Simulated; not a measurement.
# Si (ordered beta-tin type): the structure under pressure, part 2 of 3

The task, for Si (ordered beta-tin type): follow the structure under pressure.

DFT PBEsol, scalar-relativistic, plane waves, PAW. The steps go on from the part before.

## 3. Cell and atoms relaxed at 11 GPa

It takes the final geometry of step 2.

The input, input.yaml:

```yaml
crystal:
  lattice:
    - [-2.3459737719, 2.3459737719, 1.2838801978]
    - [2.3459737719, -2.3459737719, 1.2838801978]
    - [2.3459737719, 2.3459737719, -1.2838801978]
  atoms:
    - { symbol: Si, position: [0.0, 0.0, 0.0] }
    - { symbol: Si, position: [0.75, 0.25, 0.5] }
scf:
  occupations: { method: gaussian, width: 0.05 }
output:
  forces: true
  stress: true
  eigenvalues: true
hamiltonian:
  xc: pbesol
basis:
  ecutwfc: 450
kpoints:
  mp_grid: { grid: [20, 20, 20] }
relax:
  f_tol: 0.003
  max_steps: 60
  cell: { stress_tol: 0.03, p_target: 11 }
```

Command:

```
$ dft run input.yaml --threads 1 --pin off --max-ram 2867MiB --backend cpu --events-out ev --progress --plain --runs-dir out
```

Log:

```text
Engine: dft, x86_64-unknown-linux-gnu
Pseudopotentials: kind: paw
Pseudopotential: Si, paw, valence charge 4, recommended cutoff 420 eV (normal), Si.paw
Functional definition: PBEsol
  exchange = pbesol_x
  correlation = pbesol_c
Crystal: 2 atoms, lattice volume = 28.264 Å³
Basis set: ecut = 450 eV, 617 PW (Γ), exchange–correlation on 50×50×50 points (8 copies of the dense FFT grid, shifted against one another)
Bands: 8, of which v1, the nominal top of the filled ones, is band 4 counted from 1 (3 counted from 0)
Symmetry: 16 space group operations
Space group: I41/amd (ITA 141), of the structure as read, at distance tolerance 3.0e-5 Å
k-points: 641 of 8000
Non-local potential: Si, projectors of the file, l = 0: 2, l = 1: 2, l = 2: 2
PAW form: soft (Blöchl's): semilocal exchange-correlation on the pseudo side does not see the compensation charge
PAW frozen core: Si, regenerated for the run's functional, and the local potential with it (the file was generated under x = pbe(κ = 0.804, μ = 0.2195149727645171), c = pbe(β = 0.06672455060314922))
PAW one-centre angular grid: Si, 110 points (default); XC on 64 Gauss nodes
Initial density: superposition of atomic densities (neutral atoms: chi_scale 0, normalization atom), corrected by the library's trained network
Initial wavefunctions: pseudopotential atomic-orbital guess
Functional: x = pbesol(κ = 0.804, μ = 0.12345679012345678), c = pbesol(β = 0.046)
SCF iter   1: F=—  HF=-1242.573209 eV  |F-HF|=—  |Δ(HF+E_count)|=         —  Δρ=1.93e-3  dr2=3.73e-4  ethr=1.77e-3  ⟨swp⟩=5.1  Hψ=42042  notcnv=0
preconditioner: auto → none  [metal: Δε(μ)=0.010 eV  Ē_g=10.598 eV  σ=0.050 eV  W_gap=0.12  n_scr=4 (ndim 8)  ℏωp=19.8 eV  f_vac=0.000  D(μ)=0.62/eV (n_scr^D=4)  sad-step TF]
SCF iter   2: F=—  HF=-1242.573305 eV  |F-HF|=—  |Δ(HF+E_count)|=   9.54e-5  Δρ=1.11e-3  dr2=1.29e-4  ethr=4.67e-6  ⟨swp⟩=1.8  Hψ=10980  notcnv=0
SCF iter   3: F=—  HF=-1242.573347 eV  |F-HF|=—  |Δ(HF+E_count)|=   4.20e-5  Δρ=6.29e-5  dr2=7.97e-7  ethr=1.61e-6  ⟨swp⟩=1.0  Hψ=4995  notcnv=0
SCF iter   4: F=—  HF=-1242.573348 eV  |F-HF|=—  |Δ(HF+E_count)|=   1.11e-6  Δρ=1.34e-5  dr2=2.68e-8  ethr=9.97e-9  ⟨swp⟩=2.1  Hψ=7447  notcnv=0
iter 5 did not close the SCF: its close was put off for the readings that it lacked (scf_convergence_deferred on its scf_iter line)
SCF iter   5: F=-1242.573348 eV  HF=-1242.573348 eV  |F-HF|=6.28e-11  |Δ(HF+E_count)|=   1.96e-9  Δρ=9.42e-7  dr2=1.82e-10  ethr=3.36e-10  ⟨swp⟩=2.1  Hψ=7534  notcnv=0
SCF iter   6: F=-1242.573348 eV  HF=-1242.573348 eV  |F-HF|=3.41e-12  |Δ(HF+E_count)|=  2.46e-11  Δρ=1.78e-7  dr2=7.36e-12  ethr=2.27e-12  ⟨swp⟩=1.4  Hψ=17084  notcnv=0
SCF 1 converged in 6 iterations: F = -1242.573348 eV  dr2 = 7.36e-12
relax step   1: F+E_penalty+E_count = -1242.57334798 eV  Δ(F+E_penalty+E_count) = +0.000e0 eV  max|allowed force component| = 6.939e-18 eV/Å  Δτ_max = 0.0000 Å  P = +8.000 GPa  Ω = 28.264 Å³  (6 SCF iters, dr2 threshold 1.00e-7 eV, accepted)
Crystal: 2 atoms, lattice volume = 27.788 Å³
Basis set: ecut = 450 eV, 601 PW (Γ), exchange–correlation on 50×50×50 points (8 copies of the dense FFT grid, shifted against one another)
Initial density: handed on by an earlier stage of this run
Initial wavefunctions: those handed on with the density
iter 1 solved again at ethr=8.13e-7 eV; its pass at ethr=3.10e-3 eV (dr2=6.50e-5 eV) is discarded
SCF iter   1: F=—  HF=-1242.545775 eV  |F-HF|=—  |Δ(HF+E_count)|=         —  Δρ=6.06e-4  dr2=6.64e-5  ethr=8.13e-7  ⟨swp⟩=2.3  Hψ=44785  notcnv=0
preconditioner: auto → none  [metal: Δε(μ)=0.034 eV  Ē_g=10.714 eV  σ=0.050 eV  W_gap=0.34  n_scr=4 (ndim 8)  ℏωp=19.9 eV  f_vac=0.000  D(μ)=0.63/eV (n_scr^D=4)]
SCF iter   2: F=—  HF=-1242.545741 eV  |F-HF|=—  |Δ(HF+E_count)|=   3.39e-5  Δρ=2.87e-4  dr2=1.45e-5  ethr=8.13e-7  ⟨swp⟩=1.0  Hψ=5128  notcnv=0
SCF iter   3: F=-1242.545732 eV  HF=-1242.545732 eV  |F-HF|=5.88e-9  |Δ(HF+E_count)|=   9.48e-6  Δρ=8.40e-6  dr2=7.06e-9  ethr=2.50e-9  ⟨swp⟩=3.9  Hψ=22903  notcnv=0
SCF 2 converged in 3 iterations: F = -1242.545732 eV  dr2 = 7.06e-9
relax step   2: F+E_penalty+E_count = -1242.54573153 eV  Δ(F+E_penalty+E_count) = +2.762e-2 eV  max|allowed force component| = 6.939e-18 eV/Å  Δτ_max = 0.0000 Å  P = +10.639 GPa  Ω = 27.788 Å³  energy of the carried Pulay correction = +1.673e-5 eV  (3 SCF iters, dr2 threshold 2.00e-7 eV, accepted)
Crystal: 2 atoms, lattice volume = 27.723 Å³
iter 1 solved again at ethr=1.75e-8 eV; its pass at ethr=3.10e-3 eV (dr2=1.40e-6 eV) is discarded
SCF iter   1: F=—  HF=-1242.541375 eV  |F-HF|=—  |Δ(HF+E_count)|=         —  Δρ=8.71e-5  dr2=1.42e-6  ethr=1.75e-8  ⟨swp⟩=2.4  Hψ=43811  notcnv=0
preconditioner: auto → none  [metal: Δε(μ)=0.033 eV  Ē_g=10.730 eV  σ=0.050 eV  W_gap=0.34  n_scr=4 (ndim 8)  ℏωp=19.9 eV  f_vac=0.000  D(μ)=0.63/eV (n_scr^D=4)]
SCF iter   2: F=—  HF=-1242.541375 eV  |F-HF|=—  |Δ(HF+E_count)|=   5.15e-7  Δρ=4.12e-5  dr2=3.04e-7  ethr=1.75e-8  ⟨swp⟩=1.0  Hψ=5128  notcnv=0
SCF iter   3: F=-1242.541374 eV  HF=-1242.541374 eV  |F-HF|=1.84e-10  |Δ(HF+E_count)|=   1.83e-7  Δρ=1.57e-6  dr2=2.59e-10  ethr=2.50e-9  ⟨swp⟩=4.3  Hψ=18069  notcnv=0
SCF 3 converged in 3 iterations: F = -1242.541374 eV  dr2 = 2.59e-10
relax step   3: F+E_penalty+E_count = -1242.54137446 eV  Δ(F+E_penalty+E_count) = +4.357e-3 eV  max|allowed force component| = 5.204e-18 eV/Å  Δτ_max = 0.0000 Å  P = +11.012 GPa  Ω = 27.723 Å³  energy of the carried Pulay correction = +1.903e-5 eV  (3 SCF iters, dr2 threshold 2.00e-7 eV, accepted)
Initial wavefunctions: pseudopotential atomic-orbital guess (no wavefunctions were taken with the density)
iter 1 solved again at ethr=4.54e-9 eV; its pass at ethr=3.10e-3 eV (dr2=3.63e-7 eV) is discarded
SCF iter   1: F=—  HF=-1242.541359 eV  |F-HF|=—  |Δ(HF+E_count)|=         —  Δρ=4.71e-6  dr2=6.35e-10  ethr=4.54e-9  ⟨swp⟩=3.1  Hψ=58239  notcnv=0
SCF iter   2: F=—  HF=-1242.541359 eV  |F-HF|=—  |Δ(HF+E_count)|=   1.82e-7  Δρ=2.38e-6  dr2=1.61e-10  ethr=7.94e-12  ⟨swp⟩=2.3  Hψ=7059  notcnv=0
SCF iter   3: F=-1242.541359 eV  HF=-1242.541359 eV  |F-HF|=1.14e-12  |Δ(HF+E_count)|=  6.28e-10  Δρ=2.70e-8  dr2=8.96e-14  ethr=1.00e-12  ⟨swp⟩=3.3  Hψ=21084  notcnv=0
SCF 4 converged in 3 iterations: F = -1242.541359 eV  dr2 = 8.96e-14
relax step   4: F+E_penalty+E_count = -1242.54135904 eV  Δ(F+E_penalty+E_count) = +1.542e-5 eV  max|allowed force component| = 6.939e-18 eV/Å  Δτ_max = 0.0000 Å  P = +11.010 GPa  Ω = 27.723 Å³  stress off target by 1.87e-2 GPa  SCF on the basis re-selected at this cell (its energy is not comparable with the rows above)  (3 SCF iters)
basis re-selected at this cell: Δ(F+E_penalty+E_count) = +1.542e-5 eV, ΔP = -0.002 GPa vs the last step (what re-selecting the basis moved, of the pressure what is left beyond the Pulay correction that the steps carried, after the strain that the cell walked since its last selection, with what the two solves' SCF thresholds leave and, on support functions, any second-order correction that the steps lacked; it is no measure of the basis error at this ecutwfc). This SCF's stress stands 1.87e-2 GPa from its target on what of the cell is left free (relax.cell.stress_tol is 3.00e-2 GPa) and its largest allowed force component is 6.94e-18 eV/Å (relax.f_tol is 3.00e-3 eV/Å): within both
SCF converged after 3 iterations
Free energy (F): -1242.541359 eV
Harris-Foulkes:  -1242.541359 eV  (|F-HF|=1.14e-12)
Internal energy: -1242.540571 eV  (E = F + TS)
E sigma→0 (E₀):  -1242.540965 eV
Entropy (-TS):   -0.000788 eV (-0.394 meV/atom)
Fermi energy:    10.908251 eV
--- Per-component energies (eV) ---
  E_band       = 41.186265
  E_kinetic    = 85.883020
  E_local      = 1.673164  (includes V_loc(G=0)·N_el)
  E_nonlocal   = 52.066835
  E_hartree    = 1.928572
  E_xc         = -112.519490
  E_vxc        = -97.731531  (∫ρ·V_xc dr)
  E_paw        = -997.498671  (= ΣΔE_a)
  E_vpaw       = -4.562377  (= ΣTr[D̂ρ^β])
  E_aug_tail   = 0.000010  (compensation charges beyond the density's cutoff)
  E_ewald      = -274.137132
  E_core_change = 0.063121  (= ΣΔE_core)
  E_smearing   = -0.000788  (= −TS)
  E_closure    = -0.000000  (closes the sum)
  Σ components = -1242.541359   (vs F -1242.541359, Δ=0.00e0)
--- Forces (eV/Å), atoms counted from 1 ---
  atom   1  Si     0.00000000    -0.00000000     0.00000000
  atom   2  Si     0.00000000    -0.00000000     0.00000000
  max |Σ_I F_I| component: 4.16e-17 eV/Å
--- Stress (GPa, compression-positive) ---
       11.018658       0.000000       0.000000
        0.000000      11.018658       0.000000
        0.000000       0.000000      10.992376
  P = ⅓ Tr σ = 11.0099 GPa (110.099 kbar)
--- Band table (eV; the first three rows and the last of 641) ---
  k-point 0: bands = ["-3.6793", "8.1648", "8.1648", "9.0621", "11.9920", "18.8241", "20.5027", "20.5027"]
  k-point 1: bands = ["-3.6462", "7.5299", "8.1946", "9.5359", "12.2361", "18.3428", "20.1403", "20.9382"]
  k-point 2: bands = ["-3.5468", "6.5441", "8.2840", "10.0615", "12.9446", "17.4714", "19.4569", "21.1736"]
  k-point 640: bands = ["2.2525", "2.2525", "3.4835", "3.4835", "17.2710", "17.2710", "25.0134", "25.0134"]
--- Relaxed structure (3 steps of the walk, 3 accepted, 1 SCFs on fresh bases) ---
  F+E_penalty+E_count = -1242.54135904 eV   max|allowed force component| = 6.939e-18 eV/Å   (the final SCF, on the basis selected at the relaxed cell)
  cell:  # Å, volume = 27.7232 Å³
    - [-2.332266804137192, 2.332266804137192, 1.2741681149434934]
    - [2.332266804137192, -2.332266804137192, 1.2741681149434934]
    - [2.332266804137192, 2.332266804137192, -1.2741681149434934]
  atoms:
    - { symbol: Si, position: [-2.5654724482856067e-36, -3.2068405603570084e-37, -2.8861565043213076e-36] }
    - { symbol: Si, position: [0.75, 0.25, 0.5] }
```

Wall time 36 s (1 thread of Intel Xeon at 2.30GHz, shared host); peak memory 0.55 GiB.

Relaxation path:

| step | energy from step 1 (eV/cell) | largest force component (eV/Å) | pressure (GPa) | volume (Å³) |
| --- | --- | --- | --- | --- |
| 1 | 0.0000 | 0.0000 | 8.00 | 28.26 |
| 2 | 0.0276 | 0.0000 | 10.64 | 27.79 |
| 3 | 0.0320 | 0.0000 | 11.01 | 27.72 |
| 4 | 0.0320 | 0.0000 | 11.01 | 27.72 |

Step 1 is the start. Step 4 repeats the geometry before it on a plane-wave basis chosen anew for that cell, so its energy need not be comparable with the rows above.

Lengths and angles in the start's conventional setting:

«Before» is this run's own start.

|  | before | after | change |
| --- | --- | --- | --- |
| a (Å) | 4.692 | 4.665 | -0.6 % |
| b (Å) | 4.692 | 4.665 | -0.6 % |
| c (Å) | 2.568 | 2.548 | -0.8 % |
| volume (Å³/atom) | 14.13 | 13.86 | -1.9 % |
| shortest distance (Å) | 2.432 | 2.418 | -0.6 % |
| space group (0.01 Å) | I4_1/amd | I4_1/amd | same |

The run keeps the 16 symmetry operations of the start, so it could not have lowered the symmetry.

## 4. Cell and atoms relaxed at 14 GPa

It takes the final geometry of step 3.

The input, input.yaml:

```yaml
crystal:
  lattice:
    - [-2.3322668041, 2.3322668041, 1.2741681149]
    - [2.3322668041, -2.3322668041, 1.2741681149]
    - [2.3322668041, 2.3322668041, -1.2741681149]
  atoms:
    - { symbol: Si, position: [0.0, 0.0, 0.0] }
    - { symbol: Si, position: [0.75, 0.25, 0.5] }
scf:
  occupations: { method: gaussian, width: 0.05 }
output:
  forces: true
  stress: true
  eigenvalues: true
hamiltonian:
  xc: pbesol
basis:
  ecutwfc: 450
kpoints:
  mp_grid: { grid: [20, 20, 20] }
relax:
  f_tol: 0.003
  max_steps: 60
  cell: { stress_tol: 0.03, p_target: 14 }
```

Command:

```
$ dft run input.yaml --threads 1 --pin off --max-ram 2867MiB --backend cpu --events-out ev --progress --plain --runs-dir out
```

Log:

```text
[... 6 set-up lines as earlier in the session ...]
Crystal: 2 atoms, lattice volume = 27.723 Å³
Basis set: ecut = 450 eV, 601 PW (Γ), exchange–correlation on 50×50×50 points (8 copies of the dense FFT grid, shifted against one another)
Bands: 8, of which v1, the nominal top of the filled ones, is band 4 counted from 1 (3 counted from 0)
[... 2 set-up lines as earlier in the session ...]
k-points: 641 of 8000
[... 7 set-up lines as earlier in the session ...]
SCF iter   1: F=—  HF=-1242.541203 eV  |F-HF|=—  |Δ(HF+E_count)|=         —  Δρ=1.92e-3  dr2=3.45e-4  ethr=1.77e-3  ⟨swp⟩=5.1  Hψ=41952  notcnv=0
preconditioner: auto → none  [metal: Δε(μ)=0.033 eV  Ē_g=10.730 eV  σ=0.050 eV  W_gap=0.34  n_scr=4 (ndim 8)  ℏωp=19.9 eV  f_vac=0.000  D(μ)=0.63/eV (n_scr^D=4)  sad-step TF]
SCF iter   2: F=—  HF=-1242.541317 eV  |F-HF|=—  |Δ(HF+E_count)|=   1.14e-4  Δρ=1.10e-3  dr2=1.17e-4  ethr=4.32e-6  ⟨swp⟩=1.9  Hψ=11020  notcnv=0
SCF iter   3: F=—  HF=-1242.541358 eV  |F-HF|=—  |Δ(HF+E_count)|=   4.09e-5  Δρ=6.24e-5  dr2=6.79e-7  ethr=1.47e-6  ⟨swp⟩=1.0  Hψ=4995  notcnv=0
SCF iter   4: F=—  HF=-1242.541359 eV  |F-HF|=—  |Δ(HF+E_count)|=   9.98e-7  Δρ=1.04e-5  dr2=1.30e-8  ethr=8.49e-9  ⟨swp⟩=2.1  Hψ=7503  notcnv=0
iter 5 did not close the SCF: its close was put off for the readings that it lacked (scf_convergence_deferred on its scf_iter line)
SCF iter   5: F=-1242.541359 eV  HF=-1242.541359 eV  |F-HF|=9.78e-12  |Δ(HF+E_count)|=   4.38e-9  Δρ=9.15e-7  dr2=1.33e-10  ethr=1.63e-10  ⟨swp⟩=2.5  Hψ=7469  notcnv=0
SCF iter   6: F=-1242.541359 eV  HF=-1242.541359 eV  |F-HF|=1.82e-12  |Δ(HF+E_count)|=  2.96e-11  Δρ=1.24e-7  dr2=3.22e-12  ethr=1.66e-12  ⟨swp⟩=1.4  Hψ=17061  notcnv=0
SCF 1 converged in 6 iterations: F = -1242.541359 eV  dr2 = 3.22e-12
relax step   1: F+E_penalty+E_count = -1242.54135904 eV  Δ(F+E_penalty+E_count) = +0.000e0 eV  max|allowed force component| = 6.939e-18 eV/Å  Δτ_max = 0.0000 Å  P = +11.010 GPa  Ω = 27.723 Å³  (6 SCF iters, dr2 threshold 1.00e-7 eV, accepted)
Crystal: 2 atoms, lattice volume = 27.290 Å³
[... 2 set-up lines as earlier in the session ...]
iter 1 solved again at ethr=7.02e-7 eV; its pass at ethr=3.10e-3 eV (dr2=5.62e-5 eV) is discarded
SCF iter   1: F=—  HF=-1242.508155 eV  |F-HF|=—  |Δ(HF+E_count)|=         —  Δρ=5.72e-4  dr2=5.75e-5  ethr=7.02e-7  ⟨swp⟩=2.3  Hψ=44382  notcnv=0
preconditioner: auto → none  [metal: Δε(μ)=0.020 eV  Ē_g=10.840 eV  σ=0.050 eV  W_gap=0.22  n_scr=4 (ndim 8)  ℏωp=20.1 eV  f_vac=0.000  D(μ)=0.61/eV (n_scr^D=4)]
SCF iter   2: F=—  HF=-1242.508124 eV  |F-HF|=—  |Δ(HF+E_count)|=   3.09e-5  Δρ=2.70e-4  dr2=1.25e-5  ethr=7.02e-7  ⟨swp⟩=1.0  Hψ=5128  notcnv=0
SCF iter   3: F=-1242.508116 eV  HF=-1242.508116 eV  |F-HF|=5.29e-9  |Δ(HF+E_count)|=   8.64e-6  Δρ=7.94e-6  dr2=6.12e-9  ethr=2.50e-9  ⟨swp⟩=3.8  Hψ=22842  notcnv=0
SCF 2 converged in 3 iterations: F = -1242.508116 eV  dr2 = 6.12e-9
relax step   2: F+E_penalty+E_count = -1242.50811565 eV  Δ(F+E_penalty+E_count) = +3.324e-2 eV  max|allowed force component| = 1.388e-17 eV/Å  Δτ_max = 0.0000 Å  P = +13.647 GPa  Ω = 27.290 Å³  energy of the carried Pulay correction = +1.525e-5 eV  (3 SCF iters, dr2 threshold 2.00e-7 eV, accepted)
Crystal: 2 atoms, lattice volume = 27.233 Å³
iter 1 solved again at ethr=1.54e-8 eV; its pass at ethr=3.10e-3 eV (dr2=1.24e-6 eV) is discarded
SCF iter   1: F=—  HF=-1242.503136 eV  |F-HF|=—  |Δ(HF+E_count)|=         —  Δρ=8.18e-5  dr2=1.27e-6  ethr=1.54e-8  ⟨swp⟩=2.4  Hψ=43796  notcnv=0
preconditioner: auto → none  [metal: Δε(μ)=0.017 eV  Ē_g=10.855 eV  σ=0.050 eV  W_gap=0.19  n_scr=4 (ndim 8)  ℏωp=20.1 eV  f_vac=0.000  D(μ)=0.62/eV (n_scr^D=4)]
SCF iter   2: F=—  HF=-1242.503136 eV  |F-HF|=—  |Δ(HF+E_count)|=   4.47e-7  Δρ=3.83e-5  dr2=2.60e-7  ethr=1.54e-8  ⟨swp⟩=1.0  Hψ=5128  notcnv=0
SCF iter   3: F=-1242.503135 eV  HF=-1242.503135 eV  |F-HF|=1.55e-10  |Δ(HF+E_count)|=   1.64e-7  Δρ=1.70e-6  dr2=3.20e-10  ethr=2.50e-9  ⟨swp⟩=4.2  Hψ=17000  notcnv=0
SCF 3 converged in 3 iterations: F = -1242.503135 eV  dr2 = 3.20e-10
relax step   3: F+E_penalty+E_count = -1242.50313535 eV  Δ(F+E_penalty+E_count) = +4.980e-3 eV  max|allowed force component| = 1.735e-18 eV/Å  Δτ_max = 0.0000 Å  P = +14.012 GPa  Ω = 27.233 Å³  energy of the carried Pulay correction = +1.731e-5 eV  (3 SCF iters, dr2 threshold 2.00e-7 eV, accepted)
[... 1 set-up line as earlier in the session ...]
iter 1 solved again at ethr=3.91e-9 eV; its pass at ethr=3.10e-3 eV (dr2=3.13e-7 eV) is discarded
SCF iter   1: F=—  HF=-1242.503121 eV  |F-HF|=—  |Δ(HF+E_count)|=         —  Δρ=4.49e-6  dr2=6.49e-10  ethr=3.91e-9  ⟨swp⟩=3.1  Hψ=58304  notcnv=0
preconditioner: auto → none  [metal: Δε(μ)=0.017 eV  Ē_g=10.855 eV  σ=0.050 eV  W_gap=0.18  n_scr=4 (ndim 8)  ℏωp=20.1 eV  f_vac=0.000  D(μ)=0.62/eV (n_scr^D=4)]
SCF iter   2: F=—  HF=-1242.503121 eV  |F-HF|=—  |Δ(HF+E_count)|=   1.99e-7  Δρ=2.27e-6  dr2=1.63e-10  ethr=8.11e-12  ⟨swp⟩=2.3  Hψ=7000  notcnv=0
SCF iter   3: F=-1242.503121 eV  HF=-1242.503121 eV  |F-HF|=4.55e-13  |Δ(HF+E_count)|=  5.34e-10  Δρ=3.12e-8  dr2=1.14e-13  ethr=1.00e-12  ⟨swp⟩=3.4  Hψ=21158  notcnv=0
SCF 4 converged in 3 iterations: F = -1242.503121 eV  dr2 = 1.14e-13
relax step   4: F+E_penalty+E_count = -1242.50312120 eV  Δ(F+E_penalty+E_count) = +1.415e-5 eV  max|allowed force component| = 0.000e0 eV/Å  Δτ_max = 0.0000 Å  P = +14.010 GPa  Ω = 27.233 Å³  stress off target by 2.28e-2 GPa  SCF on the basis re-selected at this cell (its energy is not comparable with the rows above)  (3 SCF iters)
basis re-selected at this cell: Δ(F+E_penalty+E_count) = +1.415e-5 eV, ΔP = -0.002 GPa vs the last step (what re-selecting the basis moved, of the pressure what is left beyond the Pulay correction that the steps carried, after the strain that the cell walked since its last selection, with what the two solves' SCF thresholds leave and, on support functions, any second-order correction that the steps lacked; it is no measure of the basis error at this ecutwfc). This SCF's stress stands 2.28e-2 GPa from its target on what of the cell is left free (relax.cell.stress_tol is 3.00e-2 GPa) and its largest allowed force component is 0.00e0 eV/Å (relax.f_tol is 3.00e-3 eV/Å): within both
SCF converged after 3 iterations
Free energy (F): -1242.503121 eV
Harris-Foulkes:  -1242.503121 eV  (|F-HF|=4.55e-13)
Internal energy: -1242.502349 eV  (E = F + TS)
E sigma→0 (E₀):  -1242.502735 eV
Entropy (-TS):   -0.000772 eV (-0.386 meV/atom)
Fermi energy:    11.163604 eV
--- Per-component energies (eV) ---
  E_band       = 42.705032
  E_kinetic    = 86.696875
  E_local      = 2.802799  (includes V_loc(G=0)·N_el)
  E_nonlocal   = 52.280508
  E_hartree    = 1.859330
  E_xc         = -112.864202
  E_vxc        = -98.173889  (∫ρ·V_xc dr)
  E_paw        = -997.566519  (= ΣΔE_a)
  E_vpaw       = -4.619931  (= ΣTr[D̂ρ^β])
  E_aug_tail   = 0.000010  (compensation charges beyond the density's cutoff)
  E_ewald      = -275.774272
  E_core_change = 0.063121  (= ΣΔE_core)
  E_smearing   = -0.000772  (= −TS)
  E_closure    = -0.000000  (closes the sum)
  Σ components = -1242.503121   (vs F -1242.503121, Δ=0.00e0)
--- Forces (eV/Å), atoms counted from 1 ---
  atom   1  Si     0.00000000     0.00000000     0.00000000
  atom   2  Si     0.00000000     0.00000000     0.00000000
  max |Σ_I F_I| component: 8.33e-17 eV/Å
--- Stress (GPa, compression-positive) ---
       14.022824       0.000000       0.000000
        0.000000      14.022824       0.000000
       -0.000000       0.000000      13.984948
  P = ⅓ Tr σ = 14.0102 GPa (140.102 kbar)
--- Band table (eV; the first three rows and the last of 641) ---
  k-point 0: bands = ["-3.5920", "8.3698", "8.3698", "9.3529", "12.1594", "19.1272", "20.9030", "20.9030"]
  k-point 1: bands = ["-3.5585", "7.7436", "8.3999", "9.8115", "12.4108", "18.6490", "20.5051", "21.3456"]
  k-point 2: bands = ["-3.4581", "6.7495", "8.4902", "10.3265", "13.1402", "17.7724", "19.7969", "21.6487"]
  k-point 640: bands = ["2.4340", "2.4340", "3.6112", "3.6112", "17.6262", "17.6262", "25.5137", "25.5137"]
--- Relaxed structure (3 steps of the walk, 3 accepted, 1 SCFs on fresh bases) ---
  F+E_penalty+E_count = -1242.50312120 eV   max|allowed force component| = 0.000e0 eV/Å   (the final SCF, on the basis selected at the relaxed cell)
  cell:  # Å, volume = 27.2325 Å³
    - [-2.319648495658404, 2.319648495658404, 1.2652699546881832]
    - [2.319648495658404, -2.319648495658404, 1.2652699546881832]
    - [2.319648495658404, 2.319648495658404, -1.2652699546881832]
  atoms:
    - { symbol: Si, position: [1.5483299935401534e-35, -3.2256874865419863e-37, 1.5160731186747336e-35] }
    - { symbol: Si, position: [0.7500000000000001, 0.24999999999999992, 0.5000000000000001] }
```

Run time: 33 s. Hardware: 1 thread of Intel Xeon at 2.30GHz, shared host; peak memory 0.55 GiB.

Relaxation path:

| step | energy from step 1 (eV/cell) | largest force component (eV/Å) | pressure (GPa) | volume (Å³) |
| --- | --- | --- | --- | --- |
| 1 | 0.0000 | 0.0000 | 11.01 | 27.72 |
| 2 | 0.0332 | 0.0000 | 13.65 | 27.29 |
| 3 | 0.0382 | 0.0000 | 14.01 | 27.23 |
| 4 | 0.0382 | 0.0000 | 14.01 | 27.23 |

Step 1 is the start. Step 4 repeats the geometry before it on a plane-wave basis chosen anew for that cell, so its energy need not be comparable with the rows above.

Lengths and angles in the start's conventional setting:

«Before» is this run's own start.

|  | before | after | change |
| --- | --- | --- | --- |
| a (Å) | 4.665 | 4.639 | -0.5 % |
| b (Å) | 4.665 | 4.639 | -0.5 % |
| c (Å) | 2.548 | 2.531 | -0.7 % |
| volume (Å³/atom) | 13.86 | 13.62 | -1.8 % |
| shortest distance (Å) | 2.418 | 2.404 | -0.6 % |
| space group (0.01 Å) | I4_1/amd | I4_1/amd | same |

The run keeps the 16 symmetry operations of the start, so it could not have lowered the symmetry.

(Continued in part 3 of 3.)
